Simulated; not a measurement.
**A two-dimensional sheet of Te₂Pt of the 1T type: a line through a two-coordinate scan**

Method: DFT PBE+D3(BJ), scalar-relativistic, plane waves, PAW.

### 1 The structure to begin with

The structure is trigonal, space group P-3m1 (No. 164). Conventional cell: a = 3.735 Å, b = 3.735 Å, c = 32.000 Å, α = 90.00°, β = 90.00°, γ = 120.00°. Pt (site symmetry -3m) is surrounded by 6 Te at 2.62 Å. Te (site symmetry 3m) is surrounded by 3 Pt at 2.62 Å.

Coordinates:

```cif
data_structure
_symmetry_space_group_name_H-M 'P-3m1'
_symmetry_Int_Tables_number 164
_cell_length_a 3.7350
_cell_length_b 3.7350
_cell_length_c 32.0000
_cell_angle_alpha 90.000
_cell_angle_beta 90.000
_cell_angle_gamma 120.000
_cell_volume 386.60
loop_
_atom_site_label
_atom_site_type_symbol
_atom_site_symmetry_multiplicity
_atom_site_Wyckoff_symbol
_atom_site_fract_x
_atom_site_fract_y
_atom_site_fract_z
_atom_site_occupancy
Pt1 Pt 1 b 0.00000 0.00000 0.50000 1
Te1 Te 2 d 0.33333 0.66667 0.54630 1
```


### 2 Plan of the line

Atoms count from 1 in the order of the input.

The lattice constant and the thickness of a sheet are varied, nothing relaxed.

The axes are (1) lattice constant a of the sheet (both vectors scaled alike): 7 values from 3.735 to 4.212 Å; (2) thickness: height of Te2 above Te3, all heights scaled alike: 7 values from 2.597 to 3.036 Å.

Nothing else is relaxed. Points are written as (first, second).

### 3 The run at (3.735 Å, 2.963 Å)

Along c the cell is not periodic, so the sheet has no images above or below.

The input, input.yaml:

```yaml
crystal:
  lattice:
    - [3.735, 0.0, 0.0]
    - [-1.8675, 3.2346048831, 0.0]
    - [0.0, 0.0, 32.0]
  atoms:
    - { symbol: Pt, position: [0.0, 0.0, 0.5] }
    - { symbol: Te, position: [0.3333333333, 0.6666666667, 0.546296875] }
    - { symbol: Te, position: [0.6666666667, 0.3333333333, 0.453703125] }
  periodic: [true, true, false]
basis:
  ecutwfc: 420
kpoints:
  mp_grid: { grid: [9, 9, 1] }
hamiltonian:
  xc: pbe
  dispersion: d3bj
scf:
  occupations: { method: gaussian, width: 0.02 }
output:
  forces: true
  stress: true
  eigenvalues: true
```

Launch:

```console
dft run input.yaml --threads 1 --pin off --max-ram 3072MiB --backend cpu --events-out ev --progress --plain --runs-dir out
```

What time and memory should one allow on 1 thread of Arm Neoverse V2, shared host?

About 8.4 s, with a peak of 0.54 GiB.
